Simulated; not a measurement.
# TiBr3: a trial structure relaxed, part 2 of 3

Where does TiBr3 go from the start given, A15 type (Pm-3n, No. 223)?

DFT PBE, scalar-relativistic, plane waves, PAW.

## Step 3: Rough relaxation on the coarse mesh

File input.yaml:

```yaml
crystal:
  lattice:
    - [6.1151886418, 0.0, 0.0]
    - [0.0, 6.1151886418, 0.0]
    - [0.0, 0.0, 6.1151886418]
  atoms:
    - { symbol: Ti, position: [0.0, 0.0, 0.0], spin: 1.97 }
    - { symbol: Ti, position: [0.5, 0.5, 0.5], spin: 1.97 }
    - { symbol: Br, position: [0.0, 0.5, 0.25] }
    - { symbol: Br, position: [0.0, 0.5, 0.75] }
    - { symbol: Br, position: [0.25, 0.0, 0.5] }
    - { symbol: Br, position: [0.75, 0.0, 0.5] }
    - { symbol: Br, position: [0.5, 0.75, 0.0] }
    - { symbol: Br, position: [0.5, 0.25, 0.0] }
basis:
  ecutwfc: 420
kpoints:
  mp_grid: { grid: [4, 4, 4] }
hamiltonian:
  xc: pbe
scf:
  occupations: { method: gaussian, width: 0.1 }
  lower_state_search: "off"
output:
  forces: true
  stress: true
  eigenvalues: true
  populations: true
magnetization:
  spin_polarized: true
relax:
  adjacent_minimum: "off"
  f_tol: 0.04
  max_steps: 70
  cell: { stress_tol: 0.4 }
```

Command:

```console
dft run input.yaml --threads 1 --pin off --max-ram 2560MiB --backend cpu --events-out ev --progress --plain --runs-dir out
```

The log of the run:

```text
Warning: RAYON_NUM_THREADS=1 ignored (pool sized by the plan → 1); use --threads N
Engine: dft, x86_64-unknown-linux-gnu
Pseudopotentials: kind: paw
Pseudopotential: Ti, paw, valence charge 12, recommended cutoff 420 eV (normal), Ti.paw
Pseudopotential: Br, paw, valence charge 7, recommended cutoff 420 eV (normal), Br.paw
Functional definition: PBE
  parameter kappa = 0.804
  parameter beta = 0.06672455060314922
  exchange = pbe_x(kappa = kappa, mu = beta*pi^2/3)
  correlation = pbe_c(beta = beta)
Crystal: 8 atoms, lattice volume = 228.681 Å³
Basis set: ecut = 420 eV, 4457 PW (Γ), exchange–correlation on 90×90×90 points (8 copies of the dense FFT grid, shifted against one another)
Bands: 43, of which v1, the nominal top of the filled ones, is band 33 counted from 1 (32 counted from 0)
Symmetry: 48 space group operations
Space group: Pm-3n (ITA 223), of the structure as read, at distance tolerance 6.1e-5 Å
Magnetic group: BNS 223.104 (UNI 1606), of the structure as read, at distance tolerance 6.1e-5 Å
k-points: 10 of 64
Non-local potential: Ti, projectors of the file, l = 0: 3, l = 1: 2, l = 2: 3, l = 3: 1
Non-local potential: Br, projectors of the file, l = 0: 2, l = 1: 2, l = 2: 2
PAW form: soft (Blöchl's): semilocal exchange-correlation on the pseudo side does not see the compensation charge
PAW one-centre angular grid: Ti, 590 points (default); XC on 64 Gauss nodes
PAW one-centre angular grid: Br, 110 points (default); XC on 64 Gauss nodes
Initial density: superposition of atomic densities (chi_scale 0.1, normalization cell, long waves kept (reshape's long-wave potential 0.00 eV rms))
Starting moments: Σ|m| = 3.94 μB on 2 of 8 sites
Initial wavefunctions: pseudopotential atomic-orbital guess
Functional: x = pbe(κ = 0.804, μ = 0.2195149727645171), c = pbe(β = 0.06672455060314922)
SCF iter   1: F=—  HF=-21701.728878 eV  |F-HF|=—  |Δ(HF+E_count)|=         —  Δρ=9.31e-2 (↑9.31e-2 ↓3.24e-2)  dr2=6.55e1  dr2_m=2.46e0  M=6.500 μB ∫|m|=7.607 μB  β_m=1.00  ethr=3.10e-3  ⟨swp⟩=6.5  Hψ=3603  notcnv=0
preconditioner: auto → Kerker (q_TF=auto, 2.218 Å⁻¹)  [metal: Δε(μ)=0.023 eV  Ē_g=5.607 eV  σ=0.100 eV  W_gap=0.13  n_scr=32 (ndim 8)  ℏωp=17.4 eV  f_vac=0.000  D(μ)=15.82/eV (n_scr^D=170)]
spin=Collinear: Kerker preconditioning applied to the charge; magnetization (m = ρ↑ − ρ↓) channel mixes plain (no charge-response kernel on spin).
SCF iter   2: F=—  HF=-21700.077073 eV  |F-HF|=—  |Δ(HF+E_count)|=    1.65e0  Δρ=8.29e-2 (↑8.29e-2 ↓2.44e-2)  dr2=1.86e1  dr2_m=5.38e0  M=2.000 μB ∫|m|=2.739 μB  β_m=0.30  ethr=3.10e-3  ⟨swp⟩=3.9  Hψ=2086  notcnv=0  defer=45
SCF iter   3: F=—  HF=-21698.579887 eV  |F-HF|=—  |Δ(HF+E_count)|=    1.50e0  Δρ=3.96e-2 (↑3.96e-2 ↓1.41e-2)  dr2=3.64e0  dr2_m=1.35e0  M=2.652 μB ∫|m|=3.775 μB  β_m=0.30  ethr=3.10e-3  ⟨swp⟩=3.2  Hψ=1770  notcnv=0  defer=21
SCF iter   4: F=—  HF=-21699.462654 eV  |F-HF|=—  |Δ(HF+E_count)|=   8.83e-1  Δρ=4.54e-2 (↑4.54e-2 ↓1.83e-2)  dr2=1.72e1  dr2_m=4.38e-1  M=4.770 μB ∫|m|=6.605 μB  β_m=1.00  ethr=3.10e-3  ⟨swp⟩=3.0  Hψ=2000  notcnv=0  defer=22
SCF iter   5: F=—  HF=-21698.529615 eV  |F-HF|=—  |Δ(HF+E_count)|=   9.33e-1  Δρ=1.87e-2 (↑1.87e-2 ↓1.58e-2)  dr2=5.90e-2  dr2_m=6.17e-1  M=3.495 μB ∫|m|=4.604 μB  β_m=0.30  ethr=3.10e-3  ⟨swp⟩=2.9  Hψ=1398  notcnv=0  defer=22
SCF iter   6: F=—  HF=-21698.768381 eV  |F-HF|=—  |Δ(HF+E_count)|=   2.39e-1  Δρ=2.78e-2 (↑2.78e-2 ↓1.01e-2)  dr2=1.80e0  dr2_m=7.16e-1  M=2.861 μB ∫|m|=4.122 μB  β_m=0.30  ethr=8.94e-5  ⟨swp⟩=2.0  Hψ=1803  notcnv=0  defer=20
SCF iter   7: F=—  HF=-21698.765164 eV  |F-HF|=—  |Δ(HF+E_count)|=   3.22e-3  Δρ=1.17e-2 (↑1.17e-2 ↓5.55e-3)  dr2=1.44e-1  dr2_m=1.52e-1  M=3.473 μB ∫|m|=4.326 μB  β_m=1.00  ethr=8.94e-5  ⟨swp⟩=2.4  Hψ=1556  notcnv=0  defer=20
SCF iter   8: F=—  HF=-21698.862099 eV  |F-HF|=—  |Δ(HF+E_count)|=   9.69e-2  Δρ=7.94e-3 (↑7.94e-3 ↓2.82e-3)  dr2=3.96e-1  dr2_m=2.98e-2  M=3.500 μB ∫|m|=4.728 μB  β_m=1.00  ethr=8.94e-5  ⟨swp⟩=2.0  Hψ=1747  notcnv=0  defer=23
SCF iter   9: F=—  HF=-21698.837796 eV  |F-HF|=—  |Δ(HF+E_count)|=   2.43e-2  Δρ=2.59e-3 (↑2.59e-3 ↓1.96e-3)  dr2=3.36e-3  dr2_m=9.11e-3  M=3.500 μB ∫|m|=4.380 μB  β_m=0.30  ethr=8.94e-5  ⟨swp⟩=2.0  Hψ=1463  notcnv=0  defer=23
SCF iter  10: F=—  HF=-21698.847028 eV  |F-HF|=—  |Δ(HF+E_count)|=   9.23e-3  Δρ=2.72e-3 (↑2.72e-3 ↓1.24e-3)  dr2=1.13e-2  dr2_m=7.13e-3  M=3.500 μB ∫|m|=4.320 μB  β_m=0.30  ethr=5.10e-6  ⟨swp⟩=1.4  Hψ=941  notcnv=0  defer=23
Mixer restart at iter 10: flushing history
spin-set hold released at iteration 10 (site moments contracting): the magnetisation degrees of freedom join the quasi-Newton model from the next iteration; the mixer history was flushed
SCF iter  11: F=—  HF=-21698.850281 eV  |F-HF|=—  |Δ(HF+E_count)|=   3.25e-3  Δρ=1.33e-3 (↑1.33e-3 ↓1.02e-3)  dr2=1.15e-3  dr2_m=2.24e-3  M=3.500 μB ∫|m|=4.349 μB  β_m=0.45  ethr=5.10e-6  ⟨swp⟩=2.2  Hψ=1210  notcnv=0  defer=23
SCF iter  12: F=—  HF=-21698.854345 eV  |F-HF|=—  |Δ(HF+E_count)|=   4.06e-3  Δρ=8.80e-4 (↑8.80e-4 ↓4.28e-4)  dr2=1.21e-3  dr2_m=7.52e-4  M=3.500 μB ∫|m|=4.317 μB  β_m=0.54  ethr=1.74e-6  ⟨swp⟩=1.6  Hψ=1171  notcnv=0  defer=23
SCF iter  13: F=—  HF=-21698.855238 eV  |F-HF|=—  |Δ(HF+E_count)|=   8.93e-4  Δρ=1.03e-4 (↑1.03e-4 ↓5.18e-5)  dr2=3.92e-5  dr2_m=7.33e-6  M=3.500 μB ∫|m|=4.307 μB  β_m=0.77  ethr=1.74e-6  ⟨swp⟩=2.4  Hψ=1167  notcnv=0  defer=23
SCF iter  14: F=—  HF=-21698.855212 eV  |F-HF|=—  |Δ(HF+E_count)|=   2.66e-5  Δρ=1.27e-5 (↑1.27e-5 ↓1.14e-5)  dr2=1.73e-6  dr2_m=7.14e-8  M=3.500 μB ∫|m|=4.304 μB  β_m=0.88  ethr=5.94e-8  ⟨swp⟩=2.2  Hψ=1425  notcnv=0  defer=23
SCF iter  15: F=—  HF=-21698.855213 eV  |F-HF|=—  |Δ(HF+E_count)|=   9.60e-7  Δρ=8.05e-6 (↑8.05e-6 ↓3.95e-6)  dr2=2.44e-7  dr2_m=3.85e-8  M=3.500 μB ∫|m|=4.304 μB  β_m=0.94  ethr=2.61e-9  ⟨swp⟩=2.3  Hψ=1300  notcnv=0  defer=23
SCF iter  16: F=-21698.855213 eV  HF=-21698.855213 eV  |F-HF|=1.80e-8  |Δ(HF+E_count)|=   1.79e-7  Δρ=2.11e-6 (↑2.11e-6 ↓1.15e-6)  dr2=3.27e-8  dr2_m=1.66e-9  M=3.500 μB ∫|m|=4.304 μB  ethr=1.52e-10  ⟨swp⟩=8.2  Hψ=3516  notcnv=0
SCF 1 converged in 16 iterations: F = -21698.855213 eV  dr2 = 3.27e-8
relax step   1: F+E_penalty+E_count = -21698.85521282 eV  Δ(F+E_penalty+E_count) = +0.000e0 eV  max|allowed force component| = 1.162e-17 eV/Å  Δτ_max = 0.0000 Å  P = -5.087 GPa  Ω = 228.681 Å³  (16 SCF iters, dr2 threshold 1.00e-7 eV, accepted)
[... 19 lines left out ...]
relax step   2: F+E_penalty+E_count = -21699.51840774 eV  Δ(F+E_penalty+E_count) = -6.632e-1 eV  max|allowed force component| = 1.836e-17 eV/Å  Δτ_max = 0.0000 Å  P = -1.127 GPa  Ω = 197.752 Å³  energy of the carried Pulay correction = +2.744e-3 eV  (9 SCF iters, dr2 threshold 8.00e-7 eV, accepted)
[... 13 lines left out ...]
relax step   3: F+E_penalty+E_count = -21699.53496001 eV  Δ(F+E_penalty+E_count) = -1.655e-2 eV  max|allowed force component| = 1.578e-17 eV/Å  Δτ_max = 0.0000 Å  P = +0.493 GPa  Ω = 190.429 Å³  energy of the carried Pulay correction = +3.453e-3 eV  (7 SCF iters, dr2 threshold 8.00e-7 eV, accepted)
[... 12 lines left out ...]
relax step   4: F+E_penalty+E_count = -21699.53788144 eV  Δ(F+E_penalty+E_count) = -2.921e-3 eV  max|allowed force component| = 3.594e-17 eV/Å  Δτ_max = 0.0000 Å  P = -0.024 GPa  Ω = 192.598 Å³  energy of the carried Pulay correction = +3.241e-3 eV  (6 SCF iters, dr2 threshold 6.07e-7 eV, accepted)
[... 11 lines left out ...]
relax step   5: F+E_penalty+E_count = -21699.53347111 eV  Δ(F+E_penalty+E_count) = +4.410e-3 eV  max|allowed force component| = 3.186e-17 eV/Å  Δτ_max = 0.0000 Å  P = -0.018 GPa  Ω = 192.598 Å³  stress off target by 1.83e-2 GPa  SCF on the basis re-selected at this cell (its energy is not comparable with the rows above)  (5 SCF iters)
basis re-selected at this cell: Δ(F+E_penalty+E_count) = +4.410e-3 eV, ΔP = +0.006 GPa vs the last step (what re-selecting the basis moved, of the pressure what is left beyond the Pulay correction that the steps carried, after the strain that the cell walked since its last selection, with what the two solves' SCF thresholds leave and, on support functions, any second-order correction that the steps lacked; it is no measure of the basis error at this ecutwfc). The dense FFT grid was sized anew with the basis: this SCF ran on 40×40×40 points, the steps before it on 45×45×45, so part of this shift can come from that change (see relax.cell in the input reference). This SCF's stress stands 1.83e-2 GPa from its target on what of the cell is left free (relax.cell.stress_tol is 4.00e-1 GPa) and its largest allowed force component is 3.19e-17 eV/Å (relax.f_tol is 4.00e-2 eV/Å): within both
SCF converged after 5 iterations
Magnetization: 3.5000 μB (34.7500 up, 31.2500 down)
Absolute magnetization: 4.0239 μB (∫|ρ↑−ρ↓|, with the PAW one-centre terms)
Spin contamination: 0.1149 ħ² per cell (⟨S²⟩ above its minimum at these occupations)
Per-site moments (μB) at R_I (Å): [(1.69292020937332, 1.3316781843756902), (1.6929202093733209, 1.3316781843756902), (-0.038384235737396216, 1.1910891777670167), (-0.03838423573739636, 1.1910891777670167), (-0.038384235737395946, 1.1910891777670167), (-0.03838423573739623, 1.1910891777670167), (-0.03838423573739603, 1.1910891777670167), (-0.03838423573739599, 1.1910891777670167)]
Free energy (F): -21699.533471 eV
Harris-Foulkes:  -21699.533471 eV  (|F-HF|=3.49e-10)
Internal energy: -21699.504387 eV  (E = F + TS)
E sigma→0 (E₀):  -21699.518929 eV
Entropy (-TS):   -0.029084 eV (-3.635 meV/atom)
Fermi energy:    7.402022 eV
--- Per-component energies (eV) ---
  E_band       = -455.890755
  E_kinetic    = 1333.651043
  E_local      = -3193.213382  (includes V_loc(G=0)·N_el)
  E_nonlocal   = 450.489523
  E_hartree    = 1112.650982
  E_xc         = -1773.476466
  E_vxc        = -854.707149  (∫ρ·V_xc dr)
  E_paw        = -15580.230712  (= ΣΔE_a)
  E_vpaw       = -417.413264  (= ΣTr[D̂ρ^β])
  E_aug_tail   = 0.000284  (compensation charges beyond the density's cutoff)
  E_ewald      = -4049.375659
  E_smearing   = -0.029084  (= −TS)
  E_closure    = -0.000000  (closes the sum)
  Σ components = -21699.533471   (vs F -21699.533471, Δ=0.00e0)
--- Forces (eV/Å), atoms counted from 1 ---
  atom   1  Ti     0.00000000     0.00000000    -0.00000000
  atom   2  Ti    -0.00000000    -0.00000000     0.00000000
  atom   3  Br     0.00000000    -0.00000000     0.00000000
  atom   4  Br    -0.00000000     0.00000000     0.00000000
  atom   5  Br     0.00000000    -0.00000000    -0.00000000
  atom   6  Br    -0.00000000     0.00000000     0.00000000
  atom   7  Br     0.00000000     0.00000000     0.00000000
  atom   8  Br    -0.00000000    -0.00000000    -0.00000000
  max |Σ_I F_I| component: 9.25e-18 eV/Å
--- Stress (GPa, compression-positive) ---
       -0.018303       0.000000       0.000000
        0.000000      -0.018303       0.000000
        0.000000       0.000000      -0.018303
  P = ⅓ Tr σ = -0.0183 GPa (-0.183 kbar)
--- Band table (eV; the first three rows and the last of 20) ---
  k-point 0 ↑: bands = ["-51.1333", "-51.1332", "-27.3893", "-27.3893", "-27.3893", "-27.3887", "-27.3887", "-27.3887", "-9.1704", "-8.2240", "-8.2240", "-7.0871", "-7.0871", "-7.0871", "1.3258", "1.3258", "1.7778", "2.0965", "2.0965", "2.0965", "3.6978", "3.6978", "3.6978", "4.6435", "4.6435", "4.6435", "4.9579", "4.9579", "4.9579", "7.5727", "7.5727", "7.6176", "7.6176", "7.6176", "7.8024", "7.8024", "7.8024", "7.8742", "7.8742", "7.9275", "7.9275", "7.9275", "8.3503"]
[... 3 lines left out ...]
--- Relaxed structure (4 steps of the walk, 4 accepted, 1 SCFs on fresh bases) ---
  F+E_penalty+E_count = -21699.53347111 eV   max|allowed force component| = 3.186e-17 eV/Å   (the final SCF, on the basis selected at the relaxed cell)
  cell:  # Å, volume = 192.5976 Å³
    - [5.774977831597656, -3.097537327222804e-33, 1.5407439555097887e-33]
    - [-3.097537327222804e-33, 5.774977831597656, 7.703719777548943e-34]
    - [1.79753461476142e-33, 7.703719777548943e-34, 5.774977831597656]
  atoms:
    - { symbol: Ti, position: [2.742415165592497e-35, 1.4885932039029176e-35, -9.595890074746081e-36] }
    - { symbol: Ti, position: [0.5, 0.5, 0.5] }
    - { symbol: Br, position: [1.799229389014888e-35, 0.5, 0.25] }
    - { symbol: Br, position: [2.2831247004764439e-35, 0.5, 0.75] }
    - { symbol: Br, position: [0.25, 7.000078785295539e-35, 0.5] }
    - { symbol: Br, position: [0.75, -5.072699154897824e-35, 0.5] }
    - { symbol: Br, position: [0.5, 0.75, -5.0029854235855605e-36] }
    - { symbol: Br, position: [0.5, 0.25, 2.12421840116174e-35] }
--- Löwdin populations: 8 sites ---
  site symbol       q [e]    m [muB]
     0     Ti     11.0350     1.8783
     1     Ti     11.0350     1.8783
     2     Br      7.2623    -0.0489
     3     Br      7.2623    -0.0489
     4     Br      7.2623    -0.0489
     5     Br      7.2623    -0.0489
     6     Br      7.2623    -0.0489
     7     Br      7.2623    -0.0489
  spilling = 0.005395 (of n_electrons = 66.000000)
```

Wall time 39 s (1 thread of Intel Xeon 6975P-C (Granite Rapids), shared host); peak memory 0.63 GiB.

Step by step:

| step | E - E(step 1) (eV/cell) | largest force component (eV/Å) | pressure (GPa) | volume (Å³) |
| --- | --- | --- | --- | --- |
| 1 | 0.0000 | 0.0000 | -5.09 | 228.68 |
| 2 | -0.6632 | 0.0000 | -1.13 | 197.75 |
| 3 | -0.6797 | 0.0000 | 0.49 | 190.43 |
| 4 | -0.6827 | 0.0000 | -0.02 | 192.60 |
| 5 | -0.6783 | 0.0000 | -0.02 | 192.60 |

Step 1 is the start. Step 5 repeats the geometry before it on a plane-wave basis chosen anew for that cell, so its energy need not be comparable with the rows above.

|  | before | after | change |
| --- | --- | --- | --- |
| a (Å) | 6.115 | 5.775 | -5.6 % |
| b (Å) | 6.115 | 5.775 | -5.6 % |
| c (Å) | 6.115 | 5.775 | -5.6 % |
| volume (Å³/atom) | 28.59 | 24.07 | -15.8 % |
| shortest distance (Å) | 3.058 | 2.887 | -5.6 % |
| space group (0.01 Å) | Pm-3n | Pm-3n | same |

The run keeps the 48 symmetry operations of the start, so it could not have lowered the symmetry.

Per atom:

```csv
atom,moment in the atom's sphere (μB),Löwdin electrons
Ti1,1.69,11.03
Ti2,1.69,11.03
Br3,-0.04,7.26
Br4,-0.04,7.26
Br5,-0.04,7.26
Br6,-0.04,7.26
Br7,-0.04,7.26
Br8,-0.04,7.26
```

The Löwdin counts miss 0.36 of the 66 electrons, which the atomic orbitals do not span, so they are no charges.

[end of part 2 of 3]
